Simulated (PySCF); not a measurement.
# CH4F2O3Si: core binding energies at several levels of theory, part 2 of 3

PySCF 2.14.0. Atoms count from 0. The steps go on from the part before.

## (6) Core-electron binding energies: PBE, X2C

Job settings and geometry (Å):

```
{"job": {"kind": "xps", "xc": "PBE"}, "charge": 0, "multiplicity": 1}
O     -0.614583    -0.592290     1.685090
Si    -0.481053    -0.088300     0.126291
O     -0.662003    -1.255865    -1.027687
O     -1.616599     1.067148    -0.160237
C      1.320490     0.517442     0.007335
F      1.473249     1.334933    -1.069249
F      2.098021    -0.591448    -0.205170
H     -1.480772    -0.876505     1.991812
H      0.122502    -1.795122    -1.177501
H     -1.848330     1.210283    -1.082969
H      1.720241     1.039186     0.894967
```

Method: delta-SCF UKS PBE, pcX-2 on the ionised atom, pcseg-1 elsewhere, spin-free X2C.

The program printed:

```text
ground state, core basis on atom 0 (O), 153 functions
  cycle   1  E = -755.38975757  |g| = 1.37e+00
  cycle   2  E = -754.30217884  |g| = 2.73e+00
  cycle   3  E = -755.71183514  |g| = 1.58e-01
  cycle   4  E = -755.71659959  |g| = 8.74e-02
  cycle   5  E = -755.71809379  |g| = 2.69e-02
  cycle   6  E = -755.71820620  |g| = 1.16e-02
  cycle   7  E = -755.71823180  |g| = 1.93e-03
  cycle   8  E = -755.71823311  |g| = 7.53e-04
  cycle   9  E = -755.71823205  |g| = 3.33e-04
  E(ground) = -755.71769200 Eh
hole in O 1s of atom 0
  cycle   1  E = -735.13806861  |g| = 2.24e+00
  cycle   2  E = -732.83643666  |g| = 2.81e+00
  cycle   3  E = -735.63459083  |g| = 8.66e-01
  cycle   4  E = -735.86717735  |g| = 4.77e-01
  cycle   5  E = -735.92465449  |g| = 2.20e-01
  cycle   6  E = -735.94052497  |g| = 7.16e-02
  cycle   7  E = -735.94251952  |g| = 1.73e-02
  cycle   8  E = -735.94260556  |g| = 7.74e-03
  cycle   9  E = -735.94263009  |g| = 1.73e-03
  cycle  10  E = -735.94262924  |g| = 1.04e-03
  cycle  11  E = -735.94263027  |g| = 2.80e-04
  E(ion) = -735.94238430 Eh   <S^2> = 0.7562   hole on atom = 1.000   binding energy = 538.114 eV
ground state, core basis on atom 1 (Si), 164 functions
  cycle   1  E = -755.77547915  |g| = 2.77e-01
  cycle   2  E = -755.77435880  |g| = 1.15e-01
  cycle   3  E = -755.77310572  |g| = 1.37e-01
  cycle   4  E = -755.77644241  |g| = 2.67e-02
  cycle   5  E = -755.77656400  |g| = 5.02e-03
  cycle   6  E = -755.77656880  |g| = 1.37e-03
  cycle   7  E = -755.77656712  |g| = 2.21e-04
  E(ground) = -755.77684495 Eh
hole in Si 1s of atom 1
  cycle   1  E = -686.90564973  |g| = 4.42e+00
  cycle   2  E = -686.62204227  |g| = 2.52e+00
  cycle   3  E = -687.21359713  |g| = 1.31e+00
  cycle   4  E = -687.88070009  |g| = 4.96e-01
  cycle   5  E = -687.95204116  |g| = 1.80e-01
  cycle   6  E = -687.96682148  |g| = 3.97e-02
  cycle   7  E = -687.96735255  |g| = 2.04e-02
  cycle   8  E = -687.96747760  |g| = 9.02e-03
  cycle   9  E = -687.96751032  |g| = 1.27e-03
  cycle  10  E = -687.96751144  |g| = 8.60e-04
  cycle  11  E = -687.96751175  |g| = 1.07e-04
  E(ion) = -687.96780632 Eh   <S^2> = 0.7513   hole on atom = 1.000   binding energy = 1845.178 eV
hole in Si 2p of atom 1
  cycle   1  E = -751.49910536  |g| = 1.25e+00
  cycle   2  E = -751.14715952  |g| = 1.43e+00
  cycle   3  E = -751.70207884  |g| = 5.32e-01
  cycle   4  E = -751.80463151  |g| = 1.50e-01
  cycle   5  E = -751.81162807  |g| = 5.21e-02
  cycle   6  E = -751.81284889  |g| = 1.62e-02
  cycle   7  E = -751.81295690  |g| = 5.15e-03
  cycle   8  E = -751.81296755  |g| = 1.38e-03
  cycle   9  E = -751.81296794  |g| = 4.22e-04
  E(ion) = -751.81327277 Eh   <S^2> = 0.7516   hole on atom = 1.002   binding energy = 107.854 eV
  2p3/2 = 107.673 eV   2p1/2 = 108.298 eV
ground state, core basis on atom 4 (C), 153 functions
  cycle   1  E = -755.69431936  |g| = 8.78e-02
  cycle   2  E = -755.69319115  |g| = 9.48e-02
  cycle   3  E = -755.69455382  |g| = 4.09e-02
  cycle   4  E = -755.69484493  |g| = 5.03e-03
  cycle   5  E = -755.69484908  |g| = 1.85e-03
  cycle   6  E = -755.69484921  |g| = 6.43e-04
  cycle   7  E = -755.69484961  |g| = 3.26e-05
  E(ground) = -755.69356700 Eh
hole in C 1s of atom 4
  cycle   1  E = -744.34886034  |g| = 1.51e+00
  cycle   2  E = -736.80080294  |g| = 3.63e+00
  cycle   3  E = -744.22933353  |g| = 1.31e+00
  cycle   4  E = -744.75706692  |g| = 5.88e-01
  cycle   5  E = -744.87420815  |g| = 2.23e-01
  cycle   6  E = -744.88530857  |g| = 1.24e-01
  cycle   7  E = -744.89043778  |g| = 2.54e-02
  cycle   8  E = -744.89064256  |g| = 1.28e-02
  cycle   9  E = -744.89069759  |g| = 3.37e-03
  cycle  10  E = -744.89070215  |g| = 8.28e-04
  cycle  11  E = -744.89070233  |g| = 6.68e-04
  cycle  12  E = -744.89070185  |g| = 1.18e-04
  E(ion) = -744.88954346 Eh   <S^2> = 0.7626   hole on atom = 1.000   binding energy = 293.992 eV
ground state, core basis on atom 5 (F), 153 functions
  cycle   1  E = -755.73712250  |g| = 1.40e-01
  cycle   2  E = -755.73626233  |g| = 8.74e-02
  cycle   3  E = -755.73615739  |g| = 9.23e-02
  cycle   4  E = -755.73741113  |g| = 6.46e-03
  cycle   5  E = -755.73741912  |g| = 1.48e-03
  cycle   6  E = -755.73741894  |g| = 3.77e-04
  E(ground) = -755.73677722 Eh
hole in F 1s of atom 5
  cycle   1  E = -729.40475014  |g| = 2.61e+00
  cycle   2  E = -727.24911011  |g| = 2.88e+00
  cycle   3  E = -729.37564597  |g| = 1.41e+00
  cycle   4  E = -730.25682716  |g| = 4.00e-01
  cycle   5  E = -730.28993192  |g| = 2.02e-01
  cycle   6  E = -730.30239687  |g| = 8.06e-02
  cycle   7  E = -730.30440137  |g| = 3.01e-02
  cycle   8  E = -730.30474476  |g| = 3.77e-03
  cycle   9  E = -730.30475020  |g| = 1.80e-03
  cycle  10  E = -730.30475176  |g| = 5.34e-04
  cycle  11  E = -730.30475246  |g| = 9.69e-05
  E(ion) = -730.30398805 Eh   <S^2> = 0.7545   hole on atom = 1.000   binding energy = 692.061 eV
```

It took 19 s on 1 thread of Arm Neoverse V1, shared host; peak memory 0.58 GiB.

Binding energies by hole, beside the orbital energy of the ground state; the difference holds orbital relaxation and, for a density functional, its self-interaction error:

```
       hole  stands for                  environment  ΔSCF (eV; 2p as the shell's mean)  −ε (eV)   ⟨S²⟩
  O1s on O0  O0, O2, O3       oxygen bonded to Si, H                             538.11    511.0  0.756
Si1s on Si1         Si1     silicon bonded to C, 3 O                            1845.18   1784.8  0.751
Si2p on Si1         Si1     silicon bonded to C, 3 O                             107.88     95.2  0.752
  C1s on C4          C4  sp3 CH bonded to 2 F and Si                             293.99    272.9  0.763
  F1s on F5      F5, F6      fluorine of a CF2 group                             692.06    660.9  0.754
```

Each hole run stands for the others of its class of like atoms.

With the spin-orbit splitting: Si1 2p3/2 107.67, 2p1/2 108.30 eV. The table gives each 2p level as the mean over the whole 2p shell (two parts 2p3/2, one part 2p1/2), which differs a little from the single hole in the log.

## (7) X-ray photoelectron lines: HF, X2C

Settings changed since step 6:

```diff
@@ -1,2 +1,2 @@
-{"job": {"kind": "xps", "xc": "PBE"}, "charge": 0, "multiplicity": 1}
+{"job": {"kind": "xps", "xc": "HF"}, "charge": 0, "multiplicity": 1}
 O     -0.614583    -0.592290     1.685090
```

Level: delta-SCF UKS HF, pcX-2 on the ionised atom, pcseg-1 elsewhere, spin-free X2C.

The program printed:

```text
ground state, core basis on atom 0 (O), 153 functions
  cycle   1  E = -753.31468586  |g| = 9.99e-01
  cycle   2  E = -753.46117618  |g| = 5.96e-01
  cycle   3  E = -753.52324584  |g| = 6.88e-02
  cycle   4  E = -753.52468653  |g| = 1.66e-02
  cycle   5  E = -753.52478658  |g| = 4.16e-03
  cycle   6  E = -753.52479368  |g| = 1.37e-03
  cycle   7  E = -753.52479447  |g| = 5.30e-04
  cycle   8  E = -753.52479456  |g| = 1.36e-04
  E(ground) = -753.52479456 Eh
hole in O 1s of atom 0
  cycle   1  E = -732.93022289  |g| = 2.20e+00
  cycle   2  E = -733.46449859  |g| = 1.12e+00
  cycle   3  E = -733.72084557  |g| = 9.75e-02
  cycle   4  E = -733.72348309  |g| = 2.28e-02
  cycle   5  E = -733.72380153  |g| = 1.35e-02
  cycle   6  E = -733.72395529  |g| = 4.87e-03
  cycle   7  E = -733.72398216  |g| = 1.34e-03
  cycle   8  E = -733.72398432  |g| = 5.00e-04
  cycle   9  E = -733.72398458  |g| = 2.13e-04
  E(ion) = -733.72398458 Eh   <S^2> = 0.7674   hole on atom = 1.000   binding energy = 538.807 eV
ground state, core basis on atom 1 (Si), 164 functions
  cycle   1  E = -753.58629301  |g| = 9.01e-02
  cycle   2  E = -753.58698304  |g| = 2.77e-02
  cycle   3  E = -753.58709293  |g| = 1.13e-02
  cycle   4  E = -753.58711699  |g| = 1.28e-03
  cycle   5  E = -753.58711763  |g| = 4.45e-04
  E(ground) = -753.58711763 Eh
hole in Si 1s of atom 1
  cycle   1  E = -684.57679021  |g| = 4.32e+00
  cycle   2  E = -685.48191937  |g| = 1.01e+00
  cycle   3  E = -685.58534480  |g| = 1.55e-01
  cycle   4  E = -685.59257208  |g| = 5.86e-02
  cycle   5  E = -685.59388212  |g| = 8.90e-03
  cycle   6  E = -685.59394990  |g| = 3.43e-03
  cycle   7  E = -685.59396587  |g| = 1.37e-03
  cycle   8  E = -685.59396900  |g| = 7.19e-04
  cycle   9  E = -685.59396975  |g| = 3.58e-04
  E(ion) = -685.59396975 Eh   <S^2> = 0.7535   hole on atom = 1.000   binding energy = 1850.188 eV
hole in Si 2p of atom 1
  cycle   1  E = -749.29595321  |g| = 1.22e+00
  cycle   2  E = -749.55111185  |g| = 4.27e-01
  cycle   3  E = -749.58936076  |g| = 7.44e-02
  cycle   4  E = -749.59136039  |g| = 2.63e-02
  cycle   5  E = -749.59174401  |g| = 7.72e-03
  cycle   6  E = -749.59181839  |g| = 3.57e-03
  cycle   7  E = -749.59184167  |g| = 1.60e-03
  cycle   8  E = -749.59184716  |g| = 7.49e-04
  cycle   9  E = -749.59184807  |g| = 3.04e-04
  E(ion) = -749.59184807 Eh   <S^2> = 0.7578   hole on atom = 1.002   binding energy = 108.717 eV
  2p3/2 = 108.531 eV   2p1/2 = 109.127 eV
ground state, core basis on atom 4 (C), 153 functions
  cycle   1  E = -753.50010536  |g| = 4.16e-02
  cycle   2  E = -753.50036261  |g| = 1.12e-02
  cycle   3  E = -753.50038574  |g| = 5.56e-03
  cycle   4  E = -753.50039200  |g| = 8.56e-04
  cycle   5  E = -753.50039239  |g| = 2.81e-04
  E(ground) = -753.50039239 Eh
hole in C 1s of atom 4
  cycle   1  E = -742.10201174  |g| = 1.48e+00
  cycle   2  E = -742.42086233  |g| = 8.37e-01
  cycle   3  E = -742.62434942  |g| = 1.81e-01
  cycle   4  E = -742.63548632  |g| = 4.76e-02
  cycle   5  E = -742.63670068  |g| = 1.98e-02
  cycle   6  E = -742.63740945  |g| = 1.30e-02
  cycle   7  E = -742.63793564  |g| = 6.78e-03
  cycle   8  E = -742.63806710  |g| = 3.54e-03
  cycle   9  E = -742.63809643  |g| = 1.53e-03
  cycle  10  E = -742.63810168  |g| = 6.13e-04
  cycle  11  E = -742.63810246  |g| = 2.55e-04
  E(ion) = -742.63810246 Eh   <S^2> = 0.8071   hole on atom = 1.000   binding energy = 295.578 eV
ground state, core basis on atom 5 (F), 153 functions
  cycle   1  E = -753.54433786  |g| = 3.98e-02
  cycle   2  E = -753.54443960  |g| = 9.47e-03
  cycle   3  E = -753.54445114  |g| = 4.99e-03
  cycle   4  E = -753.54445472  |g| = 6.90e-04
  cycle   5  E = -753.54445498  |g| = 2.08e-04
  E(ground) = -753.54445498 Eh
hole in F 1s of atom 5
  cycle   1  E = -727.20738508  |g| = 2.56e+00
  cycle   2  E = -727.86944299  |g| = 1.17e+00
  cycle   3  E = -728.09135918  |g| = 8.88e-02
  cycle   4  E = -728.09336374  |g| = 2.47e-02
  cycle   5  E = -728.09362146  |g| = 1.22e-02
  cycle   6  E = -728.09371631  |g| = 3.91e-03
  cycle   7  E = -728.09372912  |g| = 1.22e-03
  cycle   8  E = -728.09373085  |g| = 5.06e-04
  cycle   9  E = -728.09373129  |g| = 1.93e-04
  E(ion) = -728.09373129 Eh   <S^2> = 0.7618   hole on atom = 1.000   binding energy = 692.549 eV
```

Run time: 25 s. Hardware: 1 thread of Arm Neoverse V1, shared host; peak memory 0.58 GiB.

The holes in one table. −ε is the ground-state orbital energy:

```
       hole  stands for                  environment  ΔSCF (eV; 2p as the shell's mean)  −ε (eV)   ⟨S²⟩
  O1s on O0  O0, O2, O3       oxygen bonded to Si, H                             538.81    560.4  0.767
Si1s on Si1         Si1     silicon bonded to C, 3 O                            1850.19   1877.9  0.753
Si2p on Si1         Si1     silicon bonded to C, 3 O                             108.73    116.8  0.758
  C1s on C4          C4  sp3 CH bonded to 2 F and Si                             295.58    310.2  0.807
  F1s on F5      F5, F6      fluorine of a CF2 group                             692.55    716.7  0.762
```

Each hole run stands for the others of its class of like atoms.

With the spin-orbit splitting: Si1 2p3/2 108.53, 2p1/2 109.13 eV. The table gives each 2p level as the mean over the whole 2p shell (two parts 2p3/2, one part 2p1/2), which differs a little from the single hole in the log.

## (8) Core holes by ΔSCF: SCAN, X2C

Settings changed since step 7:

```diff
@@ -1,2 +1,2 @@
-{"job": {"kind": "xps", "xc": "HF"}, "charge": 0, "multiplicity": 1}
+{"job": {"kind": "xps", "basis": "pcX-1"}, "charge": 0, "multiplicity": 1}
 O     -0.614583    -0.592290     1.685090
```

Method: delta-SCF UKS SCAN, pcX-1 on the ionised atom, pcseg-1 elsewhere, spin-free X2C.

The program printed:

```text
ground state, core basis on atom 0 (O), 132 functions
  cycle   1  E = -755.86427122  |g| = 1.27e+00
  cycle   2  E = -755.27802387  |g| = 2.19e+00
  cycle   3  E = -756.13856230  |g| = 1.21e-01
  cycle   4  E = -756.14164752  |g| = 5.27e-02
  cycle   5  E = -756.14220902  |g| = 1.82e-02
  cycle   6  E = -756.14225704  |g| = 8.35e-03
  cycle   7  E = -756.14226601  |g| = 1.92e-03
  cycle   8  E = -756.14226553  |g| = 8.41e-04
  cycle   9  E = -756.14226505  |g| = 1.91e-04
  E(ground) = -756.17584284 Eh
hole in O 1s of atom 0
  cycle   1  E = -735.52889179  |g| = 2.21e+00
  cycle   2  E = -734.92722689  |g| = 2.20e+00
  cycle   3  E = -736.21986679  |g| = 5.36e-01
  cycle   4  E = -736.27309800  |g| = 3.64e-01
  cycle   5  E = -736.31622662  |g| = 9.28e-02
  cycle   6  E = -736.31915836  |g| = 3.05e-02
  cycle   7  E = -736.31952393  |g| = 7.92e-03
  cycle   8  E = -736.31953852  |g| = 5.29e-03
  cycle   9  E = -736.31955107  |g| = 8.38e-04
  cycle  10  E = -736.31955072  |g| = 4.85e-04
  E(ion) = -736.35570105 Eh   <S^2> = 0.7610   hole on atom = 1.000   binding energy = 539.334 eV
ground state, core basis on atom 1 (Si), 144 functions
  cycle   1  E = -756.24048830  |g| = 1.84e-01
  cycle   2  E = -756.24037081  |g| = 5.27e-02
  cycle   3  E = -756.24002549  |g| = 6.23e-02
  cycle   4  E = -756.24070944  |g| = 1.13e-02
  cycle   5  E = -756.24072768  |g| = 1.14e-03
  cycle   6  E = -756.24073022  |g| = 3.68e-04
  E(ground) = -756.23660261 Eh
hole in Si 1s of atom 1
  cycle   1  E = -687.25379790  |g| = 4.35e+00
  cycle   2  E = -687.39001656  |g| = 2.14e+00
  cycle   3  E = -687.83562824  |g| = 1.01e+00
  cycle   4  E = -688.23801014  |g| = 3.53e-01
  cycle   5  E = -688.27565318  |g| = 1.06e-01
  cycle   6  E = -688.28049331  |g| = 2.60e-02
  cycle   7  E = -688.28062389  |g| = 1.97e-02
  cycle   8  E = -688.28075918  |g| = 5.87e-03
  cycle   9  E = -688.28077101  |g| = 1.65e-03
  cycle  10  E = -688.28077340  |g| = 8.38e-04
  cycle  11  E = -688.28077398  |g| = 1.50e-04
  E(ion) = -688.28622990 Eh   <S^2> = 0.7520   hole on atom = 1.000   binding energy = 1849.024 eV
hole in Si 2p of atom 1
  cycle   1  E = -751.91683041  |g| = 1.24e+00
  cycle   2  E = -751.78756676  |g| = 1.15e+00
  cycle   3  E = -752.14447802  |g| = 4.31e-01
  cycle   4  E = -752.21365680  |g| = 1.10e-01
  cycle   5  E = -752.21742394  |g| = 3.59e-02
  cycle   6  E = -752.21797506  |g| = 1.20e-02
  cycle   7  E = -752.21802181  |g| = 6.39e-03
  cycle   8  E = -752.21803407  |g| = 2.51e-03
  cycle   9  E = -752.21803764  |g| = 6.07e-04
  cycle  10  E = -752.21803631  |g| = 4.29e-04
  E(ion) = -752.22593766 Eh   <S^2> = 0.7519   hole on atom = 1.003   binding energy = 109.136 eV
  2p3/2 = 108.960 eV   2p1/2 = 109.583 eV
ground state, core basis on atom 4 (C), 132 functions
  cycle   1  E = -756.13761382  |g| = 5.15e-02
  cycle   2  E = -756.13744205  |g| = 5.83e-02
  cycle   3  E = -756.13816531  |g| = 9.65e-03
  cycle   4  E = -756.13818118  |g| = 4.52e-03
  cycle   5  E = -756.13818247  |g| = 7.87e-04
  cycle   6  E = -756.13818326  |g| = 2.68e-04
  E(ground) = -756.17416599 Eh
hole in C 1s of atom 4
  cycle   1  E = -744.74720487  |g| = 1.49e+00
  cycle   2  E = -737.77591950  |g| = 3.41e+00
  cycle   3  E = -744.72592642  |g| = 1.20e+00
  cycle   4  E = -745.17354792  |g| = 5.37e-01
  cycle   5  E = -745.27751612  |g| = 1.93e-01
  cycle   6  E = -745.28607876  |g| = 1.05e-01
  cycle   7  E = -745.28978860  |g| = 2.00e-02
  cycle   8  E = -745.28990633  |g| = 1.24e-02
  cycle   9  E = -745.28996264  |g| = 3.65e-03
  cycle  10  E = -745.28996897  |g| = 1.55e-03
  cycle  11  E = -745.28997103  |g| = 1.16e-03
  cycle  12  E = -745.28997152  |g| = 4.20e-04
  E(ion) = -745.32808096 Eh   <S^2> = 0.7732   hole on atom = 1.000   binding energy = 295.137 eV
ground state, core basis on atom 5 (F), 132 functions
  cycle   1  E = -756.13678386  |g| = 4.93e-02
  cycle   2  E = -756.13650769  |g| = 5.29e-02
  cycle   3  E = -756.13713504  |g| = 1.42e-02
  cycle   4  E = -756.13716144  |g| = 6.31e-03
  cycle   5  E = -756.13716719  |g| = 5.78e-04
  cycle   6  E = -756.13716896  |g| = 2.90e-04
  E(ground) = -756.17576056 Eh
hole in F 1s of atom 5
  cycle   1  E = -729.78144964  |g| = 2.57e+00
  cycle   2  E = -729.23690709  |g| = 2.32e+00
  cycle   3  E = -730.40353098  |g| = 7.72e-01
  cycle   4  E = -730.57390196  |g| = 4.62e-01
  cycle   5  E = -730.64474112  |g| = 9.62e-02
  cycle   6  E = -730.64728012  |g| = 4.48e-02
  cycle   7  E = -730.64792361  |g| = 1.25e-02
  cycle   8  E = -730.64798592  |g| = 2.85e-03
  cycle   9  E = -730.64798777  |g| = 1.27e-03
  cycle  10  E = -730.64798852  |g| = 7.04e-04
  cycle  11  E = -730.64798873  |g| = 2.08e-04
  E(ion) = -730.69333187 Eh   <S^2> = 0.7567   hole on atom = 1.000   binding energy = 693.412 eV
```

Run time: 25 s. Hardware: 1 thread of Arm Neoverse V1, shared host; peak memory 0.55 GiB.

The holes in one table. −ε is the ground-state orbital energy:

```
       hole  stands for                  environment  ΔSCF (eV; 2p as the shell's mean)  −ε (eV)   ⟨S²⟩
  O1s on O0  O0, O2, O3       oxygen bonded to Si, H                             539.33    516.9  0.761
Si1s on Si1         Si1     silicon bonded to C, 3 O                            1849.02   1795.0  0.752
Si2p on Si1         Si1     silicon bonded to C, 3 O                             109.17     97.8  0.752
  C1s on C4          C4  sp3 CH bonded to 2 F and Si                             295.14    277.6  0.773
  F1s on F5      F5, F6      fluorine of a CF2 group                             693.41    666.7  0.757
```

Each hole run stands for the others of its class of like atoms.

With the spin-orbit splitting: Si1 2p3/2 108.96, 2p1/2 109.58 eV. The table gives each 2p level as the mean over the whole 2p shell (two parts 2p3/2, one part 2p1/2), which differs a little from the single hole in the log.

(Continued in part 3 of 3.)
